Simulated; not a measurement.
# KTaH6: one candidate of a structure search, part 3 of 3

Where does this trial cell of KTaH6 go when cell and atoms are let free?

DFT PBE, scalar-relativistic, plane waves, PAW.

### 4 Relaxation on the finer mesh

The end of the coarse run is made exact in the group found at a tolerance of 0.06 Å and reduced to its primitive cell.

Contents of input.yaml:

```yaml
crystal:
  lattice:
    - [3.9287899537, 0.0, 0.0]
    - [0.0, 3.9287899537, 0.0]
    - [0.0, 0.0, 9.1181235797]
  atoms:
    - { symbol: K, position: [0.0, 0.0, 0.0] }
    - { symbol: Ta, position: [0.0, 0.0, 0.5] }
    - { symbol: H, position: [0.5, 0.0, 0.0] }
    - { symbol: H, position: [0.5, 0.0, 0.5] }
    - { symbol: H, position: [0.0, 0.5, 0.0] }
    - { symbol: H, position: [0.0, 0.5, 0.5] }
    - { symbol: H, position: [0.0, 0.0, 0.2967447938] }
    - { symbol: H, position: [0.0, 0.0, 0.7032552062] }
basis:
  ecutwfc: 420
kpoints:
  mp_grid: { grid: [10, 10, 4] }
hamiltonian:
  xc: pbe
scf:
  occupations: { method: gaussian, width: 0.1 }
output:
  forces: true
  stress: true
  eigenvalues: true
relax:
  adjacent_minimum: "off"
  f_tol: 0.01
  max_steps: 80
  cell: { stress_tol: 0.05 }
```

Command:

```console
> dft run input.yaml --threads 1 --pin off --max-ram 2048MiB --backend cpu --events-out ev --progress --plain --runs-dir out
```

Standard output:

```text
Warning: RAYON_NUM_THREADS=1 ignored (pool sized by the plan → 1); use --threads N
Engine: dft, aarch64-unknown-linux-gnu
Pseudopotentials: kind: paw
Pseudopotential: K, paw, valence charge 9, recommended cutoff 420 eV (normal), K.paw
Pseudopotential: Ta, paw, valence charge 13, recommended cutoff 420 eV (normal), Ta.paw
Pseudopotential: H, paw, valence charge 1, recommended cutoff 420 eV (normal), H.paw
Functional definition: PBE
  parameter kappa = 0.804
  parameter beta = 0.06672455060314922
  exchange = pbe_x(kappa = kappa, mu = beta*pi^2/3)
  correlation = pbe_c(beta = beta)
Crystal: 8 atoms, lattice volume = 140.742 Å³
Basis set: ecut = 420 eV, 2775 PW (Γ), exchange–correlation on 54×54×128 points (8 copies of the dense FFT grid, shifted against one another)
Bands: 22, of which v1, the nominal top of the filled ones, is band 14 counted from 1 (13 counted from 0)
Symmetry: 16 space group operations
Space group: P4/mmm (ITA 123), of the structure as read, at distance tolerance 5.2e-5 Å
k-points: 63 of 400
Non-local potential: K, projectors of the file, l = 0: 3, l = 1: 2, l = 2: 2
Non-local potential: Ta, projectors of the file, l = 0: 3, l = 1: 2, l = 2: 2, l = 3: 1
Non-local potential: H, projectors of the file, l = 0: 2, l = 1: 1
PAW form: soft (Blöchl's): semilocal exchange-correlation on the pseudo side does not see the compensation charge
PAW one-centre angular grid: K, 110 points (default); XC on 64 Gauss nodes
PAW one-centre angular grid: Ta, 590 points (default); XC on 64 Gauss nodes
PAW one-centre angular grid: H, 110 points (default); XC on 64 Gauss nodes
Initial density: superposition of atomic densities (neutral atoms: chi_scale 0, normalization atom), corrected by the library's trained network
Initial wavefunctions: pseudopotential atomic-orbital guess
Functional: x = pbe(κ = 0.804, μ = 0.2195149727645171), c = pbe(β = 0.06672455060314922)
SCF iter   1: F=—  HF=-11557.545670 eV  |F-HF|=—  |Δ(HF+E_count)|=         —  Δρ=1.36e-2  dr2=1.27e0  ethr=1.77e-3  ⟨swp⟩=6.1  Hψ=7576  notcnv=0  defer=8
preconditioner: auto → LDOS  [metal: Δε(μ)=0.006 eV  Ē_g=9.444 eV  σ=0.100 eV  W_gap=0.03  n_scr=18 (ndim 8)  ℏωp=13.3 eV  f_vac=0.174  D(μ)=5.53/eV (n_scr^D=54)  β→1.0]
SCF iter   2: F=—  HF=-11557.489872 eV  |F-HF|=—  |Δ(HF+E_count)|=   5.58e-2  Δρ=4.41e-3  dr2=5.46e-2  ethr=1.77e-3  ⟨swp⟩=2.0  Hψ=2046  notcnv=0  defer=124
SCF iter   3: F=—  HF=-11557.494147 eV  |F-HF|=—  |Δ(HF+E_count)|=   4.28e-3  Δρ=1.36e-3  dr2=4.45e-3  ethr=1.95e-4  ⟨swp⟩=2.2  Hψ=1815  notcnv=0  defer=124
SCF iter   4: F=—  HF=-11557.493927 eV  |F-HF|=—  |Δ(HF+E_count)|=   2.20e-4  Δρ=3.64e-4  dr2=3.48e-4  ethr=1.59e-5  ⟨swp⟩=2.0  Hψ=1447  notcnv=0  defer=124
SCF iter   5: F=—  HF=-11557.493917 eV  |F-HF|=—  |Δ(HF+E_count)|=   1.04e-5  Δρ=1.64e-4  dr2=4.51e-5  ethr=1.24e-6  ⟨swp⟩=2.3  Hψ=1740  notcnv=0  defer=124
SCF iter   6: F=—  HF=-11557.493951 eV  |F-HF|=—  |Δ(HF+E_count)|=   3.37e-5  Δρ=5.23e-5  dr2=4.09e-6  ethr=1.61e-7  ⟨swp⟩=2.5  Hψ=2049  notcnv=0  defer=124
SCF iter   7: F=—  HF=-11557.493951 eV  |F-HF|=—  |Δ(HF+E_count)|=   4.02e-7  Δρ=1.39e-5  dr2=7.87e-7  ethr=1.46e-8  ⟨swp⟩=2.0  Hψ=1640  notcnv=0  defer=124
SCF iter   8: F=-11557.493951 eV  HF=-11557.493951 eV  |F-HF|=8.95e-9  |Δ(HF+E_count)|=   1.27e-8  Δρ=2.55e-6  dr2=2.51e-8  ethr=3.57e-10  ⟨swp⟩=9.1  Hψ=6376  notcnv=0
SCF 1 converged in 8 iterations: F = -11557.493951 eV  dr2 = 2.51e-8
relax step   1: F+E_penalty+E_count = -11557.49395101 eV  Δ(F+E_penalty+E_count) = +0.000e0 eV  max|allowed force component| = 6.982e-3 eV/Å  Δτ_max = 0.0000 Å  P = -0.033 GPa  Ω = 140.742 Å³  (8 SCF iters, dr2 threshold 1.00e-7 eV, accepted)
Crystal: 8 atoms, lattice volume = 140.956 Å³
Basis set: ecut = 420 eV, 2759 PW (Γ), exchange–correlation on 54×54×128 points (8 copies of the dense FFT grid, shifted against one another)
Initial density: handed on by an earlier stage of this run
Initial wavefunctions: those handed on with the density
iter 1 solved again at ethr=3.67e-5 eV; its pass at ethr=3.10e-3 eV (dr2=1.03e-2 eV) is discarded
SCF iter   1: F=—  HF=-11557.494855 eV  |F-HF|=—  |Δ(HF+E_count)|=         —  Δρ=1.23e-3  dr2=1.02e-2  ethr=3.67e-5  ⟨swp⟩=2.4  Hψ=7263  notcnv=0
preconditioner: auto → LDOS  [metal: Δε(μ)=0.012 eV  Ē_g=9.304 eV  σ=0.100 eV  W_gap=0.07  n_scr=18 (ndim 8)  ℏωp=13.3 eV  f_vac=0.177  D(μ)=6.07/eV (n_scr^D=56)  β→1.0]
SCF iter   2: F=—  HF=-11557.494242 eV  |F-HF|=—  |Δ(HF+E_count)|=   6.13e-4  Δρ=3.62e-4  dr2=1.25e-4  ethr=3.65e-5  ⟨swp⟩=1.1  Hψ=1391  notcnv=0
SCF iter   3: F=—  HF=-11557.494247 eV  |F-HF|=—  |Δ(HF+E_count)|=   5.41e-6  Δρ=2.00e-4  dr2=5.97e-5  ethr=4.46e-7  ⟨swp⟩=2.0  Hψ=2257  notcnv=0
SCF iter   4: F=—  HF=-11557.494272 eV  |F-HF|=—  |Δ(HF+E_count)|=   2.44e-5  Δρ=6.56e-5  dr2=1.20e-5  ethr=2.13e-7  ⟨swp⟩=2.0  Hψ=1526  notcnv=0
SCF iter   5: F=—  HF=-11557.494272 eV  |F-HF|=—  |Δ(HF+E_count)|=   9.33e-8  Δρ=2.84e-5  dr2=1.34e-6  ethr=4.28e-8  ⟨swp⟩=2.1  Hψ=1648  notcnv=0
SCF iter   6: F=—  HF=-11557.494272 eV  |F-HF|=—  |Δ(HF+E_count)|=   4.05e-8  Δρ=1.02e-5  dr2=1.93e-7  ethr=4.77e-9  ⟨swp⟩=1.2  Hψ=1415  notcnv=0
SCF iter   7: F=-11557.494272 eV  HF=-11557.494272 eV  |F-HF|=2.00e-9  |Δ(HF+E_count)|=   1.49e-8  Δρ=2.21e-6  dr2=6.58e-9  ethr=1.17e-10  ⟨swp⟩=6.3  Hψ=5288  notcnv=0
SCF 2 converged in 7 iterations: F = -11557.494272 eV  dr2 = 6.58e-9
relax step   2: F+E_penalty+E_count = -11557.49427176 eV  Δ(F+E_penalty+E_count) = -3.208e-4 eV  max|allowed force component| = 2.053e-2 eV/Å  Δτ_max = 0.0096 Å  P = +0.048 GPa  Ω = 140.956 Å³  energy of the carried Pulay correction = -1.294e-4 eV  (7 SCF iters, dr2 threshold 3.26e-8 eV, accepted)
Crystal: 8 atoms, lattice volume = 141.186 Å³
iter 1 solved again at ethr=3.83e-6 eV; its pass at ethr=3.10e-3 eV (dr2=1.07e-3 eV) is discarded
SCF iter   1: F=—  HF=-11557.494234 eV  |F-HF|=—  |Δ(HF+E_count)|=         —  Δρ=4.09e-4  dr2=1.08e-3  ethr=3.83e-6  ⟨swp⟩=2.1  Hψ=6987  notcnv=0
preconditioner: auto → LDOS  [metal: Δε(μ)=0.013 eV  Ē_g=9.307 eV  σ=0.100 eV  W_gap=0.07  n_scr=18 (ndim 8)  ℏωp=13.3 eV  f_vac=0.178  D(μ)=5.87/eV (n_scr^D=56)  β→1.0]
SCF iter   2: F=—  HF=-11557.494168 eV  |F-HF|=—  |Δ(HF+E_count)|=   6.60e-5  Δρ=1.06e-4  dr2=1.31e-5  ethr=3.83e-6  ⟨swp⟩=1.1  Hψ=1392  notcnv=0
SCF iter   3: F=—  HF=-11557.494207 eV  |F-HF|=—  |Δ(HF+E_count)|=   3.90e-5  Δρ=5.20e-5  dr2=7.83e-6  ethr=4.66e-8  ⟨swp⟩=2.0  Hψ=1829  notcnv=0
SCF iter   4: F=—  HF=-11557.494206 eV  |F-HF|=—  |Δ(HF+E_count)|=   8.26e-7  Δρ=1.29e-5  dr2=4.34e-7  ethr=2.80e-8  ⟨swp⟩=1.9  Hψ=1455  notcnv=0
SCF iter   5: F=—  HF=-11557.494206 eV  |F-HF|=—  |Δ(HF+E_count)|=   3.64e-8  Δρ=5.66e-6  dr2=5.37e-8  ethr=1.31e-10  ⟨swp⟩=6.2  Hψ=5842  notcnv=0
SCF iter   6: F=-11557.494206 eV  HF=-11557.494206 eV  |F-HF|=8.91e-10  |Δ(HF+E_count)|=   6.36e-9  Δρ=2.34e-6  dr2=7.32e-9  ethr=1.31e-10  ⟨swp⟩=4.4  Hψ=4018  notcnv=0
SCF 3 converged in 6 iterations: F = -11557.494206 eV  dr2 = 7.32e-9
relax step   3: F+E_penalty+E_count = -11557.49420578 eV  Δ(F+E_penalty+E_count) = +6.599e-5 eV  max|allowed force component| = 5.469e-3 eV/Å  Δτ_max = 0.0008 Å  P = +0.006 GPa  Ω = 141.186 Å³  energy of the carried Pulay correction = -2.650e-4 eV  (6 SCF iters, dr2 threshold 3.67e-8 eV, accepted)
Initial wavefunctions: pseudopotential atomic-orbital guess (no wavefunctions were taken with the density)
iter 1 solved again at ethr=6.88e-8 eV; its pass at ethr=3.10e-3 eV (dr2=1.93e-5 eV) is discarded
SCF iter   1: F=—  HF=-11557.494347 eV  |F-HF|=—  |Δ(HF+E_count)|=         —  Δρ=2.68e-5  dr2=1.43e-7  ethr=6.88e-8  ⟨swp⟩=3.1  Hψ=10742  notcnv=0
preconditioner: auto → LDOS  [metal: Δε(μ)=0.014 eV  Ē_g=9.310 eV  σ=0.100 eV  W_gap=0.08  n_scr=18 (ndim 8)  ℏωp=13.3 eV  f_vac=0.178  D(μ)=5.79/eV (n_scr^D=54)  β→1.0]
SCF iter   2: F=—  HF=-11557.494469 eV  |F-HF|=—  |Δ(HF+E_count)|=   1.22e-4  Δρ=4.01e-6  dr2=2.36e-8  ethr=5.09e-10  ⟨swp⟩=2.0  Hψ=2269  notcnv=0
SCF iter   3: F=—  HF=-11557.494469 eV  |F-HF|=—  |Δ(HF+E_count)|=   1.47e-8  Δρ=1.23e-6  dr2=2.52e-9  ethr=8.44e-11  ⟨swp⟩=2.0  Hψ=1765  notcnv=0
SCF iter   4: F=—  HF=-11557.494469 eV  |F-HF|=—  |Δ(HF+E_count)|=   1.16e-8  Δρ=4.91e-7  dr2=5.02e-10  ethr=9.01e-12  ⟨swp⟩=2.0  Hψ=1788  notcnv=0
SCF iter   5: F=-11557.494469 eV  HF=-11557.494469 eV  |F-HF|=2.55e-11  |Δ(HF+E_count)|=  2.00e-11  Δρ=1.36e-7  dr2=4.32e-11  ethr=1.00e-12  ⟨swp⟩=4.1  Hψ=5575  notcnv=0
SCF 4 converged in 5 iterations: F = -11557.494469 eV  dr2 = 4.32e-11
relax step   4: F+E_penalty+E_count = -11557.49446891 eV  Δ(F+E_penalty+E_count) = -2.631e-4 eV  max|allowed force component| = 5.404e-3 eV/Å  Δτ_max = 0.0000 Å  P = +0.008 GPa  Ω = 141.186 Å³  stress off target by 1.67e-2 GPa  SCF on the basis re-selected at this cell (its energy is not comparable with the rows above)  (5 SCF iters)
basis re-selected at this cell: Δ(F+E_penalty+E_count) = -2.631e-4 eV, ΔP = +0.002 GPa vs the last step (what re-selecting the basis moved, of the pressure what is left beyond the Pulay correction that the steps carried, after the strain that the cell walked since its last selection, with what the two solves' SCF thresholds leave and, on support functions, any second-order correction that the steps lacked; it is no measure of the basis error at this ecutwfc). This SCF's stress stands 1.67e-2 GPa from its target on what of the cell is left free (relax.cell.stress_tol is 5.00e-2 GPa) and its largest allowed force component is 5.40e-3 eV/Å (relax.f_tol is 1.00e-2 eV/Å): within both
SCF converged after 5 iterations
Free energy (F): -11557.494469 eV
Harris-Foulkes:  -11557.494469 eV  (|F-HF|=2.55e-11)
Internal energy: -11557.465498 eV  (E = F + TS)
E sigma→0 (E₀):  -11557.479983 eV
Entropy (-TS):   -0.028971 eV (-3.621 meV/atom)
Fermi energy:    0.827341 eV
--- Per-component energies (eV) ---
  E_band       = -492.222069
  E_kinetic    = 694.086875
  E_local      = -2317.998219  (includes V_loc(G=0)·N_el)
  E_nonlocal   = 34.239380
  E_hartree    = 836.079000
  E_xc         = -401.798226
  E_vxc        = -430.728181  (∫ρ·V_xc dr)
  E_paw        = -9180.190965  (= ΣΔE_a)
  E_vpaw       = -143.972590  (= ΣTr[D̂ρ^β])
  E_aug_tail   = -0.007075  (compensation charges beyond the density's cutoff)
  E_ewald      = -1221.876267
  E_smearing   = -0.028971  (= −TS)
  E_closure    = -0.000000  (closes the sum)
  Σ components = -11557.494469   (vs F -11557.494469, Δ=0.00e0)
--- Forces (eV/Å), atoms counted from 1 ---
  atom   1  K      0.00000000     0.00000000     0.00000000
  atom   2  Ta     0.00000000     0.00000000     0.00000000
  atom   3  H      0.00000000     0.00000000     0.00000000
  atom   4  H     -0.00000000     0.00000000     0.00000000
  atom   5  H     -0.00000000     0.00000000     0.00000000
  atom   6  H      0.00000000    -0.00000000     0.00000000
  atom   7  H      0.00000000     0.00000000     0.00540420
  atom   8  H      0.00000000     0.00000000    -0.00540420
  max |Σ_I F_I| component: 3.70e-30 eV/Å
--- Stress (GPa, compression-positive) ---
        0.016673       0.000000       0.000000
        0.000000       0.016673       0.000000
        0.000000       0.000000      -0.008752
  P = ⅓ Tr σ = 0.0082 GPa (0.082 kbar)
--- Band table (eV; the first three rows and the last of 63) ---
  k-point 0: bands = ["-68.5499", "-34.9730", "-34.9730", "-34.7719", "-27.7516", "-11.2704", "-11.2704", "-11.2284", "-5.9544", "-4.2781", "-2.8946", "-1.5479", "-0.8771", "-0.2194", "1.7411", "1.7411", "1.9140", "5.8076", "7.1317", "7.6514", "8.0156", "8.0156"]
  k-point 1: bands = ["-68.5499", "-34.9730", "-34.9730", "-34.7719", "-27.7516", "-11.2704", "-11.2704", "-11.2289", "-5.9519", "-4.2782", "-2.8506", "-1.6920", "-0.7783", "-0.2197", "1.7414", "1.7414", "1.9141", "5.6539", "7.4809", "7.6159", "7.9939", "7.9939"]
  k-point 2: bands = ["-68.5499", "-34.9730", "-34.9730", "-34.7719", "-27.7516", "-11.2704", "-11.2704", "-11.2293", "-5.9494", "-4.2782", "-2.7994", "-1.8211", "-0.7019", "-0.2198", "1.7417", "1.7417", "1.9141", "5.5462", "7.3616", "7.9729", "7.9729", "8.2168"]
  k-point 62: bands = ["-68.5486", "-35.0121", "-35.0121", "-34.7681", "-27.6940", "-11.7927", "-11.7927", "-11.1720", "-2.6971", "-2.0784", "-2.0784", "-0.0618", "-0.0218", "0.8613", "0.8613", "1.6669", "1.6669", "1.7775", "2.3539", "5.1675", "6.9439", "6.9439"]
--- Relaxed structure (3 steps of the walk, 3 accepted, 1 SCFs on fresh bases) ---
  F+E_penalty+E_count = -11557.49446891 eV   max|allowed force component| = 5.404e-3 eV/Å   (the final SCF, on the basis selected at the relaxed cell)
  cell:  # Å, volume = 141.1862 Å³
    - [3.9227510880306773, 0.0, 0.0]
    - [0.0, 3.9227510880306773, 0.0]
    - [0.0, 0.0, 9.175100899022146]
  atoms:
    - { symbol: K, position: [2.318800782488554e-36, 3.6203212216918068e-37, -1.486328523364311e-21] }
    - { symbol: Ta, position: [6.531538204093566e-36, -4.996641686136626e-37, 0.5] }
    - { symbol: H, position: [0.5, 1.1279843806428191e-36, -1.486328523364311e-21] }
    - { symbol: H, position: [0.5, -7.868962655412769e-37, 0.5] }
    - { symbol: H, position: [-1.2952372370829612e-35, 0.5, -1.486328523364311e-21] }
    - { symbol: H, position: [-1.376619664545785e-35, 0.5, 0.5] }
    - { symbol: H, position: [3.0608170328848914e-36, -3.3211211207255415e-37, 0.297886272750734] }
    - { symbol: H, position: [2.701776911725373e-36, -7.868962655412769e-37, 0.7021137272492662] }
```

Wall time 38 s (1 thread of Arm Neoverse V2, shared host); peak memory 0.47 GiB.

Step by step:

```csv
step,E - E(step 1) (eV/cell),largest force component (eV/Å),pressure (GPa),volume (Å³)
1,0.0000,0.0070,-0.03,140.74
2,-0.0003,0.0205,0.05,140.96
3,-0.0003,0.0055,0.01,141.19
4,-0.0005,0.0054,0.01,141.19
```

Step 1 is the start. Step 4 repeats the geometry before it on a plane-wave basis chosen anew for that cell, so its energy need not be comparable with the rows above.

|  | before | after | change |
| --- | --- | --- | --- |
| a (Å) | 3.929 | 3.923 | -0.2 % |
| b (Å) | 3.929 | 3.923 | -0.2 % |
| c (Å) | 9.118 | 9.175 | +0.6 % |
| volume (Å³/atom) | 17.59 | 17.65 | +0.3 % |
| shortest distance (Å) | 1.853 | 1.854 | +0.1 % |
| space group (0.01 Å) | P4/mmm | P4/mmm | same |

The run keeps the 16 symmetry operations of the start, so it could not have lowered the symmetry.

### 5 Variant: ecutwfc 14.7 Ry, basis.precision f64, hubbard.sites [{species: Ta, l: d, u_eff: 5.0}], hubbard.double_counting amf, eigensolver.kind davidson

Contents of input.yaml:

```yaml
crystal:
  lattice:
    - [3.922751088, 0.0, 0.0]
    - [0.0, 3.922751088, 0.0]
    - [0.0, 0.0, 9.175100899]
  atoms:
    - { symbol: K, position: [0.0, 0.0, 0.0] }
    - { symbol: Ta, position: [0.0, 0.0, 0.5] }
    - { symbol: H, position: [0.5, 0.0, 0.0] }
    - { symbol: H, position: [0.5, 0.0, 0.5] }
    - { symbol: H, position: [0.0, 0.5, 0.0] }
    - { symbol: H, position: [0.0, 0.5, 0.5] }
    - { symbol: H, position: [0.0, 0.0, 0.2978862728] }
    - { symbol: H, position: [0.0, 0.0, 0.7021137272] }
basis:
  ecutwfc: "14.7 Ry"
  precision: f64
kpoints:
  mp_grid: { grid: [10, 10, 4] }
hamiltonian:
  xc: pbe
  hubbard: { sites: [{ species: Ta, l: d, u_eff: 5.0 }], double_counting: amf }
scf:
  occupations: { method: gaussian, width: 0.1 }
  eigensolver: { kind: davidson }
output:
  forces: true
  eigenvalues: true
  stress: true
```

Command:

```console
> dft run input.yaml --threads 1 --pin off --max-ram 2048MiB --backend cpu --events-out ev --progress --plain --runs-dir out
```

Standard output, cut to the lines that bear on the results:

```text
Warning: basis.ecutwfc = 200.00368890801178 eV is below the records' recommended 420 eV, and the density's cutoff is lower with it unless basis.ecutrho_ratio is high enough to keep the records' density cutoff: compare with a run at a higher cutoff
Warning: RAYON_NUM_THREADS=1 ignored (pool sized by the plan → 1); use --threads N
K: projections on atomic orbitals take those of the free atom [Ne] 3s2 3p6 4s1, of charge +0.00 (hamiltonian.pseudopotentials.projection_atoms); the dataset's partial waves leave at most 2.3e-7 of an orbital's norm unspanned inside its sphere
[...]
  atom   3  H      0.00000000     0.00000000     0.00000000
  atom   4  H      0.00000000     0.00000000     0.00000000
  atom   5  H      0.00000000     0.00000000     0.00000000
  atom   6  H      0.00000000     0.00000000     0.00000000
  atom   7  H      0.00000000     0.00000000    -0.21932725
  atom   8  H      0.00000000     0.00000000     0.21932725
[...]
--- Stress (GPa, compression-positive) ---
        1.076099       0.000000       0.000000
        0.000000       1.076099       0.000000
        0.000000       0.000000       1.032101
  P = ⅓ Tr σ = 1.0614 GPa (10.614 kbar)
--- Band table (eV; the first three rows and the last of 63) ---
[... band rows left out ...]
[...]
Occupation matrices written to <dir>
```

It took 7.8 s on 1 thread of Arm Neoverse V2, shared host; peak memory 0.35 GiB.

```csv
run,ending,energy change,pressure (GPa),gap (eV),force (eV/Å),cycles,time
step 4,converged,0,0.0,0.00,0.01,-,38 s
variant,converged,+195.4 meV/atom (U changed: no physical gain or loss),1.1,0.00,0.22,17,7.8 s
```

Changing the cutoff, arithmetic precision, Hubbard U and solver moves the energy by +195.4 meV/atom, and the pressure goes from 0.0 to 1.1 GPa and the largest force goes from 0.01 to 0.22 eV/Å. The U term adds an energy of its own, so the shift says nothing about which run is better. The log warns that the cutoff is under what these potentials recommend, so the shift holds truncation error.

### 6 What came out

This closing draws on all 3 parts. Changes of volume or cell count from the first structure of part 1.

```
                                                              quantity                                                                      value
                                symmetry at the end (tolerance 0.05 Å)                                               space group P4/mmm (No. 123)
                                                     conventional cell  a = 3.923 Å, b = 3.923 Å, c = 9.175 Å, α = 90.00°, β = 90.00°, γ = 90.00°
                                                                volume                                                              17.65 Å³/atom
energy over the elements (uncorrected; H, N, O, F and Cl as molecules)                                                              +0.97 eV/atom
                                                       gap on the mesh                                                               none (metal)
```

What this shows: The space group P4/mmm (No. 123) is kept, and the volume per atom shrinks by 3.9 % from the first guess. With a positive formation energy it can't be a ground state. No finished test with a distortion of lower symmetry is shown, so the end may be a saddle point. The runs treat Ta without spin-orbit coupling.
